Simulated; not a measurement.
# Cd2HgO3: one candidate of a structure search

Aim: relax a trial structure of Cd2HgO3 and see where it ends.

Program: an electronic-structure code. Level of theory: DFT PBE, scalar-relativistic, plane waves, PAW. These are calculated values, not measurements.

**1. The system as given**

Symmetry: P-3m1, No. 164, trigonal system. Conventional cell: a = 3.639 Å, b = 3.639 Å, c = 8.914 Å, α = 90.00°, β = 90.00°, γ = 120.00°. Around Cd (site symmetry 3m) lie 6 O at 2.57 Å. Around Hg (site symmetry -3m) lie 6 O at 2.57 Å. O (site symmetry 3m) is surrounded by 3 Cd at 2.57 Å and 3 Hg at 2.57 Å. O (site symmetry -3m) is surrounded by 6 Cd at 2.57 Å.

Structure file:

```
CELL_PARAMETERS angstrom
3.63898 0.00000 0.00000
-1.81949 3.15145 0.00000
0.00000 0.00000 8.91366
ATOMIC_POSITIONS crystal
Cd 0.66667 0.33333 0.83333
Cd 0.33333 0.66667 0.16667
Hg 0.00000 0.00000 0.50000
O 0.33333 0.66667 0.66667
O 0.66667 0.33333 0.33333
O 0.00000 0.00000 0.00000
```

The start is an ordering of an alloy on its end members' structure types: elements ordered on the sites of the CdO type, Cd/Hg on Cd (P-3m1, No. 164).

**2. A first look at the guess**

Input file input.yaml:

```yaml
crystal:
  lattice:
    - [3.6389847, 0.0, 0.0]
    - [-1.81949235, 3.1514532, 0.0]
    - [0.0, 0.0, 8.91365571]
  atoms:
    - { symbol: Cd, position: [0.66666667, 0.33333333, 0.83333333] }
    - { symbol: Cd, position: [0.33333333, 0.66666667, 0.16666667] }
    - { symbol: Hg, position: [0.0, 0.0, 0.5] }
    - { symbol: O, position: [0.33333333, 0.66666667, 0.66666667] }
    - { symbol: O, position: [0.66666667, 0.33333333, 0.33333333] }
    - { symbol: O, position: [0.0, 0.0, 0.0] }
basis:
  ecutwfc: 420
kpoints:
  mp_grid: { grid: [6, 6, 2] }
hamiltonian:
  xc: pbe
scf:
  occupations: { method: gaussian, width: 0.1 }
  lower_state_search: "off"
output:
  forces: true
  stress: true
  eigenvalues: true
```

Launch:

```console
$ dft run input.yaml --threads 1 --pin off --max-ram 2560MiB --backend cpu --events-out ev --progress --plain --runs-dir out
```

The log of the run, shortened:

```text
[...]
SCF converged after 6 iterations
Free energy (F): -32020.462256 eV
[...]
E sigma→0 (E₀):  -32020.460317 eV
Entropy (-TS):   -0.003878 eV (-0.646 meV/atom)
Fermi energy:    8.767968 eV
[...]
--- Forces (eV/Å), atoms counted from 1 ---
  atom   1  Cd     0.00000000     0.00000000    -0.00491009
  atom   2  Cd     0.00000000    -0.00000000     0.00491009
  atom   3  Hg     0.00000000     0.00000000     0.00000000
  atom   4  O      0.00000000     0.00000000     0.42316555
  atom   5  O      0.00000000    -0.00000000    -0.42316555
  atom   6  O      0.00000000     0.00000000     0.00000000
[...]
--- Stress (GPa, compression-positive) ---
      -14.462678       0.000000       0.000000
       -0.000000     -14.462678      -0.000000
        0.000000      -0.000000     -14.662540
  P = ⅓ Tr σ = -14.5293 GPa (-145.293 kbar)
--- Band table (eV; the first three rows and the last of 14) ---
[...]
```

It took 9.1 s on 1 thread of Intel Xeon at 2.50GHz (Skylake/Cascade Lake), shared host; peak memory 0.41 GiB.

Read-out: pressure -14.5 GPa, largest force 0.42 eV/Å, gap on this mesh none (metal). A cheap, loose relaxation comes first.

**3. A loose first relaxation**

input.yaml: that of step 2 with these lines changed.

```diff
@@ -25 +25,6 @@
   eigenvalues: true
+relax:
+  adjacent_minimum: "off"
+  f_tol: 0.04
+  max_steps: 70
+  cell: { stress_tol: 0.4 }
```

Launch:

```console
$ dft run input.yaml --threads 1 --pin off --max-ram 2560MiB --backend cpu --events-out ev --progress --plain --runs-dir out
```

The log of the run:

```text
Warning: RAYON_NUM_THREADS=1 ignored (pool sized by the plan → 1); use --threads N
Engine: dft, x86_64-unknown-linux-gnu
Pseudopotentials: kind: paw
Pseudopotential: Cd, paw, valence charge 20, recommended cutoff 420 eV (normal), Cd.paw
Pseudopotential: Hg, paw, valence charge 20, recommended cutoff 420 eV (normal), Hg.paw
Pseudopotential: O, paw, valence charge 6, recommended cutoff 420 eV (normal), O.paw
Functional definition: PBE
  parameter kappa = 0.804
  parameter beta = 0.06672455060314922
  exchange = pbe_x(kappa = kappa, mu = beta*pi^2/3)
  correlation = pbe_c(beta = beta)
Crystal: 6 atoms, lattice volume = 102.223 Å³
Basis set: ecut = 420 eV, 1961 PW (Γ), exchange–correlation on 50×50×120 points (8 copies of the dense FFT grid, shifted against one another)
Bands: 47, of which v1, the nominal top of the filled ones, is band 39 counted from 1 (38 counted from 0)
Symmetry: 12 space group operations
Space group: P-3m1 (ITA 164), of the structure as read, at distance tolerance 4.7e-5 Å
k-points: 14 of 72
Non-local potential: Cd, projectors of the file, l = 0: 3, l = 1: 2, l = 2: 2, l = 3: 1
Non-local potential: Hg, projectors of the file, l = 0: 3, l = 1: 2, l = 2: 2, l = 3: 1
Non-local potential: O, projectors of the file, l = 0: 2, l = 1: 2, l = 2: 1
PAW form: soft (Blöchl's): semilocal exchange-correlation on the pseudo side does not see the compensation charge
PAW one-centre angular grid: Cd, 590 points (default); XC on 64 Gauss nodes
PAW one-centre angular grid: Hg, 590 points (default); XC on 64 Gauss nodes
PAW one-centre angular grid: O, 110 points (default); XC on 64 Gauss nodes
Initial density: superposition of atomic densities (neutral atoms: chi_scale 0, normalization atom), corrected by the library's trained network
Initial wavefunctions: pseudopotential atomic-orbital guess
Functional: x = pbe(κ = 0.804, μ = 0.2195149727645171), c = pbe(β = 0.06672455060314922)
SCF iter   1: F=—  HF=-32020.461528 eV  |F-HF|=—  |Δ(HF+E_count)|=         —  Δρ=2.13e-3  dr2=8.53e-3  ethr=1.77e-3  ⟨swp⟩=5.9  Hψ=2264  notcnv=0  defer=3
preconditioner: auto → LDOS  [insulator: Δε(μ)=0.547 eV  Ē_g=11.718 eV  σ=0.100 eV  W_gap=0.89  n_scr=36 (ndim 8)  ℏωp=27.0 eV  f_vac=0.024  D(μ)=0.78/eV (n_scr^D=2)  ε∞_Penn≈6.3  β→1.0]
SCF iter   2: F=—  HF=-32020.463508 eV  |F-HF|=—  |Δ(HF+E_count)|=   1.98e-3  Δρ=1.98e-3  dr2=5.85e-3  ethr=1.09e-5  ⟨swp⟩=2.1  Hψ=1149  notcnv=0  defer=6
SCF iter   3: F=—  HF=-32020.462333 eV  |F-HF|=—  |Δ(HF+E_count)|=   1.18e-3  Δρ=4.93e-4  dr2=2.19e-4  ethr=7.50e-6  ⟨swp⟩=2.0  Hψ=859  notcnv=0  defer=6
SCF iter   4: F=—  HF=-32020.462286 eV  |F-HF|=—  |Δ(HF+E_count)|=   4.72e-5  Δρ=7.19e-5  dr2=2.96e-6  ethr=2.81e-7  ⟨swp⟩=2.0  Hψ=974  notcnv=0  defer=6
SCF iter   5: F=—  HF=-32020.462256 eV  |F-HF|=—  |Δ(HF+E_count)|=   3.00e-5  Δρ=1.53e-5  dr2=1.28e-7  ethr=3.79e-9  ⟨swp⟩=2.0  Hψ=989  notcnv=0  defer=6
SCF iter   6: F=-32020.462256 eV  HF=-32020.462256 eV  |F-HF|=4.46e-9  |Δ(HF+E_count)|=   1.78e-7  Δρ=5.07e-6  dr2=1.85e-8  ethr=1.28e-10  ⟨swp⟩=8.4  Hψ=2462  notcnv=0
SCF 1 converged in 6 iterations: F = -32020.462256 eV  dr2 = 1.85e-8
relax step   1: F+E_penalty+E_count = -32020.46225587 eV  Δ(F+E_penalty+E_count) = +0.000e0 eV  max|allowed force component| = 4.232e-1 eV/Å  Δτ_max = 0.0000 Å  P = -14.529 GPa  Ω = 102.223 Å³  (6 SCF iters, dr2 threshold 1.00e-7 eV, accepted)
Crystal: 6 atoms, lattice volume = 88.158 Å³
Basis set: ecut = 420 eV, 1727 PW (Γ), exchange–correlation on 50×50×120 points (8 copies of the dense FFT grid, shifted against one another)
Initial density: handed on by an earlier stage of this run
Initial wavefunctions: those handed on with the density
iter 1 solved again at ethr=1.40e-4 eV; its pass at ethr=3.10e-3 eV (dr2=1.09e-1 eV) is discarded
SCF iter   1: F=—  HF=-32021.477886 eV  |F-HF|=—  |Δ(HF+E_count)|=         —  Δρ=9.39e-3  dr2=1.07e-1  ethr=1.40e-4  ⟨swp⟩=1.5  Hψ=2853  notcnv=0
preconditioner: auto → Resta (q_TF=auto, 2.673 Å⁻¹)  ε∞=6.3  [insulator: Δε(μ)=0.646 eV  Ē_g=12.634 eV  σ=0.100 eV  W_gap=0.87  n_scr=36 (ndim 8)  ℏωp=29.1 eV  f_vac=0.000  D(μ)=0.71/eV (n_scr^D=2)  ε∞_Penn≈6.3]
SCF iter   2: F=—  HF=-32021.457667 eV  |F-HF|=—  |Δ(HF+E_count)|=   2.02e-2  Δρ=5.16e-3  dr2=3.64e-2  ethr=1.37e-4  ⟨swp⟩=1.3  Hψ=663  notcnv=0
SCF iter   3: F=—  HF=-32021.450450 eV  |F-HF|=—  |Δ(HF+E_count)|=   7.22e-3  Δρ=1.06e-3  dr2=2.42e-3  ethr=4.66e-5  ⟨swp⟩=2.2  Hψ=1012  notcnv=0
SCF iter   4: F=—  HF=-32021.450301 eV  |F-HF|=—  |Δ(HF+E_count)|=   1.49e-4  Δρ=3.95e-4  dr2=1.42e-4  ethr=3.11e-6  ⟨swp⟩=2.5  Hψ=1013  notcnv=0  defer=1
SCF iter   5: F=—  HF=-32021.450401 eV  |F-HF|=—  |Δ(HF+E_count)|=   1.01e-4  Δρ=9.08e-5  dr2=7.60e-6  ethr=1.81e-7  ⟨swp⟩=2.0  Hψ=927  notcnv=0  defer=1
SCF iter   6: F=-32021.450407 eV  HF=-32021.450407 eV  |F-HF|=1.42e-7  |Δ(HF+E_count)|=   5.26e-6  Δρ=1.70e-5  dr2=2.57e-7  ethr=7.69e-10  ⟨swp⟩=6.6  Hψ=2791  notcnv=0
SCF 2 converged in 6 iterations: F = -32021.450407 eV  dr2 = 2.57e-7
relax step   2: F+E_penalty+E_count = -32021.45040676 eV  Δ(F+E_penalty+E_count) = -9.882e-1 eV  max|allowed force component| = 2.836e-1 eV/Å  Δτ_max = 0.0502 Å  P = -4.703 GPa  Ω = 88.158 Å³  energy of the carried Pulay correction = +3.894e-2 eV  (6 SCF iters, dr2 threshold 6.00e-7 eV, accepted)
Crystal: 6 atoms, lattice volume = 82.548 Å³
Basis set: ecut = 420 eV, 1611 PW (Γ), exchange–correlation on 50×50×120 points (8 copies of the dense FFT grid, shifted against one another)
iter 1 solved again at ethr=6.06e-5 eV; its pass at ethr=3.10e-3 eV (dr2=4.73e-2 eV) is discarded
SCF iter   1: F=—  HF=-32021.534185 eV  |F-HF|=—  |Δ(HF+E_count)|=         —  Δρ=9.08e-3  dr2=4.73e-2  ethr=6.06e-5  ⟨swp⟩=1.8  Hψ=2864  notcnv=0
preconditioner: auto → Resta (q_TF=auto, 2.703 Å⁻¹)  ε∞=6.3  [insulator: Δε(μ)=0.635 eV  Ē_g=13.034 eV  σ=0.100 eV  W_gap=0.81  n_scr=36 (ndim 8)  ℏωp=30.0 eV  f_vac=0.001  D(μ)=0.65/eV (n_scr^D=2)  ε∞_Penn≈6.3]
SCF iter   2: F=—  HF=-32021.524587 eV  |F-HF|=—  |Δ(HF+E_count)|=   9.60e-3  Δρ=4.59e-3  dr2=1.29e-2  ethr=6.06e-5  ⟨swp⟩=1.8  Hψ=912  notcnv=0
SCF iter   3: F=—  HF=-32021.522365 eV  |F-HF|=—  |Δ(HF+E_count)|=   2.22e-3  Δρ=7.31e-4  dr2=5.42e-4  ethr=1.65e-5  ⟨swp⟩=2.2  Hψ=992  notcnv=0
SCF iter   4: F=—  HF=-32021.522342 eV  |F-HF|=—  |Δ(HF+E_count)|=   2.30e-5  Δρ=2.76e-4  dr2=5.99e-5  ethr=6.94e-7  ⟨swp⟩=2.0  Hψ=848  notcnv=0
SCF iter   5: F=—  HF=-32021.522352 eV  |F-HF|=—  |Δ(HF+E_count)|=   9.51e-6  Δρ=7.25e-5  dr2=3.43e-6  ethr=7.68e-8  ⟨swp⟩=2.1  Hψ=1073  notcnv=0
SCF iter   6: F=-32021.522355 eV  HF=-32021.522355 eV  |F-HF|=9.06e-8  |Δ(HF+E_count)|=   2.64e-6  Δρ=1.47e-5  dr2=1.72e-7  ethr=7.69e-10  ⟨swp⟩=6.1  Hψ=2705  notcnv=0
SCF 3 converged in 6 iterations: F = -32021.522355 eV  dr2 = 1.72e-7
relax step   3: F+E_penalty+E_count = -32021.52235462 eV  Δ(F+E_penalty+E_count) = -7.195e-2 eV  max|allowed force component| = 2.040e-1 eV/Å  Δτ_max = 0.0726 Å  P = +2.727 GPa  Ω = 82.548 Å³  energy of the carried Pulay correction = +5.614e-2 eV  (6 SCF iters, dr2 threshold 6.00e-7 eV, accepted)
[... 11 lines left out ...]
relax step   4: F+E_penalty+E_count = -32021.53641774 eV  Δ(F+E_penalty+E_count) = -1.406e-2 eV  max|allowed force component| = 4.859e-2 eV/Å  Δτ_max = 0.0274 Å  P = -0.135 GPa  Ω = 84.445 Å³  energy of the carried Pulay correction = +5.021e-2 eV  (6 SCF iters, dr2 threshold 6.00e-7 eV, accepted)
[... 12 lines left out ...]
relax step   5: F+E_penalty+E_count = -32021.53702081 eV  Δ(F+E_penalty+E_count) = -6.031e-4 eV  max|allowed force component| = 5.967e-3 eV/Å  Δτ_max = 0.0060 Å  P = -0.022 GPa  Ω = 84.362 Å³  energy of the carried Pulay correction = +5.046e-2 eV  (6 SCF iters, dr2 threshold 1.48e-7 eV, accepted)
[... 12 lines left out ...]
relax step   6: F+E_penalty+E_count = -32021.51573728 eV  Δ(F+E_penalty+E_count) = +2.128e-2 eV  max|allowed force component| = 5.978e-3 eV/Å  Δτ_max = 0.0000 Å  P = -0.464 GPa  Ω = 84.362 Å³  stress off target by 4.77e-1 GPa  SCF on the basis re-selected at this cell (its energy is not comparable with the rows above)  (6 SCF iters)
[... 14 lines left out ...]
relax step   7: F+E_penalty+E_count = -32021.51716536 eV  Δ(F+E_penalty+E_count) = -1.428e-3 eV  max|allowed force component| = 1.094e-3 eV/Å  Δτ_max = 0.0007 Å  P = +0.013 GPa  Ω = 84.035 Å³  energy of the carried Pulay correction = +9.619e-4 eV  (6 SCF iters, dr2 threshold 5.69e-7 eV, accepted)
iter 1 solved again at ethr=5.94e-8 eV; its pass at ethr=3.10e-3 eV (dr2=4.63e-5 eV) is discarded
SCF iter   1: F=—  HF=-32021.515873 eV  |F-HF|=—  |Δ(HF+E_count)|=         —  Δρ=3.81e-5  dr2=1.99e-7  ethr=5.94e-8  ⟨swp⟩=3.0  Hψ=3721  notcnv=0
preconditioner: auto → Resta (q_TF=auto, 2.695 Å⁻¹)  ε∞=6.3  [insulator: Δε(μ)=0.629 eV  Ē_g=12.885 eV  σ=0.100 eV  W_gap=0.82  n_scr=36 (ndim 8)  ℏωp=29.8 eV  f_vac=0.003  D(μ)=0.65/eV (n_scr^D=2)  ε∞_Penn≈6.3]
SCF iter   2: F=—  HF=-32021.515911 eV  |F-HF|=—  |Δ(HF+E_count)|=   3.77e-5  Δρ=1.82e-5  dr2=3.54e-8  ethr=2.55e-10  ⟨swp⟩=2.0  Hψ=1037  notcnv=0
iter 3 did not close the SCF: its close was put off for the readings that it lacked (scf_convergence_deferred on its scf_iter line)
SCF iter   3: F=-32021.515911 eV  HF=-32021.515911 eV  |F-HF|=2.92e-9  |Δ(HF+E_count)|=   9.26e-8  Δρ=3.41e-6  dr2=2.12e-9  ethr=4.54e-11  ⟨swp⟩=2.0  Hψ=1037  notcnv=0
iter 4 did not close the SCF: its close was put off for the readings that it lacked (scf_convergence_deferred on its scf_iter line)
SCF iter   4: F=-32021.515911 eV  HF=-32021.515911 eV  |F-HF|=1.46e-11  |Δ(HF+E_count)|=   3.57e-9  Δρ=2.17e-7  dr2=2.86e-11  ethr=2.72e-12  ⟨swp⟩=2.0  Hψ=1037  notcnv=0
iter 5 did not close the SCF: its close was put off for the readings that it lacked (scf_convergence_deferred on its scf_iter line)
SCF iter   5: F=-32021.515911 eV  HF=-32021.515911 eV  |F-HF|=0.00e0  |Δ(HF+E_count)|=  7.28e-12  Δρ=6.92e-8  dr2=3.58e-12  ethr=1.00e-12  ⟨swp⟩=1.0  Hψ=658  notcnv=0
iter 6 did not close the SCF: its close was put off for the readings that it lacked (scf_convergence_deferred on its scf_iter line)
SCF iter   6: F=-32021.515911 eV  HF=-32021.515911 eV  |F-HF|=7.28e-12  |Δ(HF+E_count)|=  7.28e-12  Δρ=1.75e-8  dr2=4.11e-13  ethr=1.00e-12  ⟨swp⟩=1.0  Hψ=658  notcnv=0
SCF iter   7: F=-32021.515911 eV  HF=-32021.515911 eV  |F-HF|=1.46e-11  |Δ(HF+E_count)|=  7.28e-12  Δρ=4.33e-9  dr2=3.41e-14  ethr=1.00e-12  ⟨swp⟩=1.0  Hψ=1372  notcnv=0
SCF 8 converged in 7 iterations: F = -32021.515911 eV  dr2 = 3.41e-14
relax step   8: F+E_penalty+E_count = -32021.51591104 eV  Δ(F+E_penalty+E_count) = +1.254e-3 eV  max|allowed force component| = 1.082e-3 eV/Å  Δτ_max = 0.0000 Å  P = +0.000 GPa  Ω = 84.035 Å³  stress off target by 7.81e-3 GPa  SCF on the basis re-selected at this cell (its energy is not comparable with the rows above)  (7 SCF iters)
basis re-selected at this cell: Δ(F+E_penalty+E_count) = +1.254e-3 eV, ΔP = -0.013 GPa vs the last step (what re-selecting the basis moved, of the pressure what is left beyond the Pulay correction that the steps carried, after the strain that the cell walked since its last selection, with what the two solves' SCF thresholds leave and, on support functions, any second-order correction that the steps lacked; it is no measure of the basis error at this ecutwfc). This SCF's stress stands 7.81e-3 GPa from its target on what of the cell is left free (relax.cell.stress_tol is 4.00e-1 GPa) and its largest allowed force component is 1.08e-3 eV/Å (relax.f_tol is 4.00e-2 eV/Å): within both
SCF converged after 7 iterations
Free energy (F): -32021.515911 eV
Harris-Foulkes:  -32021.515911 eV  (|F-HF|=1.46e-11)
Internal energy: -32021.512638 eV  (E = F + TS)
E sigma→0 (E₀):  -32021.514274 eV
Entropy (-TS):   -0.003273 eV (-0.546 meV/atom)
Fermi energy:    12.128819 eV
--- Per-component energies (eV) ---
  E_band       = -1119.408719
  E_kinetic    = 2131.289627
  E_local      = -8964.482191  (includes V_loc(G=0)·N_el)
  E_nonlocal   = 291.264968
  E_hartree    = 4019.257130
  E_xc         = -791.740990
  E_vxc        = -983.463175  (∫ρ·V_xc dr)
  E_paw        = -18587.836453  (= ΣΔE_a)
  E_vpaw       = -1632.540091  (= ΣTr[D̂ρ^β])
  E_aug_tail   = 0.007881  (compensation charges beyond the density's cutoff)
  E_ewald      = -10119.272609
  E_smearing   = -0.003273  (= −TS)
  E_closure    = -0.000000  (closes the sum)
  Σ components = -32021.515911   (vs F -32021.515911, Δ=0.00e0)
--- Forces (eV/Å), atoms counted from 1 ---
  atom   1  Cd    -0.00000000     0.00000000     0.00058188
  atom   2  Cd     0.00000000     0.00000000    -0.00058188
  atom   3  Hg     0.00000000     0.00000000     0.00000000
  atom   4  O      0.00000000    -0.00000000     0.00108233
  atom   5  O      0.00000000     0.00000000    -0.00108233
  atom   6  O      0.00000000    -0.00000000     0.00000000
  max |Σ_I F_I| component: 9.25e-18 eV/Å
--- Stress (GPa, compression-positive) ---
       -0.003876       0.000000       0.000000
        0.000000      -0.003876       0.000000
        0.000000       0.000000       0.007807
  P = ⅓ Tr σ = 0.0000 GPa (0.000 kbar)
--- Band table (eV; the first three rows and the last of 14) ---
  k-point 0: bands = ["-100.9428", "-88.4632", "-88.4628", "-49.5660", "-49.5594", "-49.5497", "-49.5497", "-49.5485", "-49.5485", "-49.4528", "-49.4528", "-49.4492", "-5.1332", "-4.6999", "-4.5458", "4.8242", "4.9403", "4.9403", "4.9977", "5.2247", "5.2247", "5.4521", "5.4521", "5.6876", "5.6876", "6.0037", "6.5420", "6.5420", "7.1237", "7.1237", "8.2326", "8.4538", "10.6353", "10.6597", "10.6597", "10.8538", "11.6248", "11.6248", "11.7585", "11.7585", "14.8971", "15.2263", "19.6569", "20.4650", "24.2980", "24.2980", "24.3609"]
  k-point 1: bands = ["-100.9428", "-88.4632", "-88.4628", "-49.5662", "-49.5593", "-49.5497", "-49.5497", "-49.5485", "-49.5485", "-49.4528", "-49.4528", "-49.4493", "-4.9893", "-4.9619", "-4.4254", "4.6030", "4.9027", "4.9027", "5.2125", "5.2760", "5.2760", "5.4804", "5.4804", "5.6658", "5.6658", "6.0427", "6.5083", "6.5083", "7.1259", "7.1259", "8.2925", "8.8891", "9.1664", "10.9652", "10.9652", "11.0765", "11.0765", "12.0166", "12.0166", "12.6948", "13.2221", "16.2421", "18.2937", "23.4266", "23.4266", "23.6051", "23.6863"]
  k-point 2: bands = ["-100.9427", "-88.4630", "-88.4627", "-49.5654", "-49.5596", "-49.5517", "-49.5507", "-49.5503", "-49.5490", "-49.4560", "-49.4536", "-49.4489", "-4.9924", "-4.6626", "-4.5160", "4.8758", "4.9675", "5.0184", "5.1356", "5.2171", "5.3399", "5.3755", "5.4134", "5.6780", "5.6943", "6.1866", "6.4339", "6.6835", "7.0136", "7.0928", "8.2403", "8.7215", "9.2709", "10.4827", "10.8165", "10.9094", "11.0342", "11.2375", "11.9522", "12.8168", "15.5479", "16.1634", "19.7866", "20.3701", "22.0609", "22.6951", "24.1627"]
  k-point 13: bands = ["-100.9425", "-88.4625", "-88.4625", "-49.5621", "-49.5621", "-49.5564", "-49.5548", "-49.5548", "-49.5543", "-49.4618", "-49.4618", "-49.4478", "-4.5125", "-4.5125", "-4.3840", "5.0512", "5.0512", "5.0519", "5.1602", "5.2685", "5.4356", "5.4356", "5.6055", "5.6055", "5.8649", "6.4760", "6.4760", "6.9554", "6.9554", "7.0421", "8.6225", "8.8103", "8.8103", "9.7418", "10.0123", "10.0123", "10.8345", "11.0849", "11.0849", "15.7150", "18.0084", "18.0084", "18.8481", "18.8481", "19.3006", "20.8318", "20.8318"]
--- Relaxed structure (6 steps of the walk, 6 accepted, 2 SCFs on fresh bases) ---
  F+E_penalty+E_count = -32021.51591104 eV   max|allowed force component| = 1.082e-3 eV/Å   (the final SCF, on the basis selected at the relaxed cell)
  cell:  # Å, volume = 84.0352 Å³
    - [3.4041279240503575, -6.794998839678533e-33, -2.192136574197762e-33]
    - [-1.7020639620251787, 2.9480612599595934, -1.4591465070452318e-17]
    - [-9.19412891687197e-33, -4.127089561810452e-17, 8.37372944149806]
  atoms:
    - { symbol: Cd, position: [0.6666666666666666, 0.3333333333333333, 0.8370133545763038] }
    - { symbol: Cd, position: [0.3333333333333333, 0.6666666666666666, 0.16298664542369593] }
    - { symbol: Hg, position: [7.703719777548943e-34, 0.0, 0.49999999999999994] }
    - { symbol: O, position: [0.3333333333333333, 0.6666666666666666, 0.6782227559472869] }
    - { symbol: O, position: [0.6666666666666666, 0.3333333333333333, 0.32177724405271296] }
    - { symbol: O, position: [1.0611501883118943e-33, -6.654465689533778e-34, 3.8922828801445976e-19] }
```

Wall time 76 s (1 thread of Intel Xeon at 2.50GHz (Skylake/Cascade Lake), shared host); peak memory 0.42 GiB.

The steps of the relaxation:

| step | energy from step 1 (eV/cell) | largest force component (eV/Å) | pressure (GPa) | volume (Å³) |
| --- | --- | --- | --- | --- |
| 1 | 0.0000 | 0.4232 | -14.53 | 102.22 |
| 2 | -0.9882 | 0.2836 | -4.70 | 88.16 |
| 3 | -1.0601 | 0.2040 | 2.73 | 82.55 |
| 4 | -1.0742 | 0.0486 | -0.13 | 84.44 |
| 5 | -1.0748 | 0.0060 | -0.02 | 84.36 |
| 6 | -1.0535 | 0.0060 | -0.46 | 84.36 |
| 7 | -1.0549 | 0.0011 | 0.01 | 84.04 |
| 8 | -1.0537 | 0.0011 | 0.00 | 84.04 |

Step 1 is the start. Steps 6, 8 each repeat the geometry before them on a plane-wave basis chosen anew, so the energy can jump there without any move.

|  | before | after | change |
| --- | --- | --- | --- |
| a (Å) | 3.639 | 3.404 | -6.5 % |
| b (Å) | 3.639 | 3.404 | -6.5 % |
| c (Å) | 8.914 | 8.374 | -6.1 % |
| volume (Å³/atom) | 17.04 | 14.01 | -17.8 % |
| shortest distance (Å) | 2.573 | 2.373 | -7.8 % |
| space group (0.01 Å) | P-3m1 | P-3m1 | same |

The run keeps the 12 symmetry operations of the start, so it could not have lowered the symmetry.

(Part 1 of 2 ends here.)
